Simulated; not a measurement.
**RuCl₃ (sextet): geometry optimisation**

Computed with an electronic-structure code, Gaussian basis. Level: UKS PBE0/def2-TZVP.

## 1. Starting geometry

4 atoms, charge 0, spin multiplicity 6.

Atoms are counted from 1 here; the program's logs count them from 0.

Bond lengths: Ru1–Cl2 2.243 Å, Ru1–Cl3 2.243 Å, Ru1–Cl4 2.243 Å. Angles: Cl2–Ru1–Cl3 120.0°, Cl2–Ru1–Cl4 120.0°, Cl3–Ru1–Cl4 120.0°.

Coordinates:

```xyz
4

Ru    0.0000    0.0000    0.0000
Cl    2.2425    0.0129    0.0212
Cl   -1.1325    1.9357   -0.0091
Cl   -1.1100   -1.9486   -0.0121
```

The start was built by rule and, where that kept it together, relaxed with GFN2-xTB. Sticks and bond lists go by distance. No spin-orbit coupling is included. Elements past krypton take def2 core potentials. 

## 2. Relaxation

Contents of in.yaml:

```yaml
crystal:
  periodic: [false, false, false]
  atoms:
    - {symbol: Ru, position_ang: [0.000000, 0.000000, 0.000000]}
    - {symbol: Cl, position_ang: [2.242479, 0.012933, 0.021196]}
    - {symbol: Cl, position_ang: [-1.132454, 1.935663, -0.009128]}
    - {symbol: Cl, position_ang: [-1.110025, -1.948596, -0.012068]}
basis:
  gaussian: {orbitals: def2-TZVP}
magnetization: {spin_polarized: true, initial_magnetization: 5}
hamiltonian: {xc: pbe0}
relax: {f_tol: 0.004, max_steps: 80}
```

Launch:

```console
$ dft run in.yaml --threads 1 --pin off --events-out ev --progress --plain --max-ram 2176MiB
```

**Question.** How long does this run take on 1 thread of Arm Neoverse V2, shared host, and how much memory does it need?

About 53 s, with a peak of 0.49 GiB.
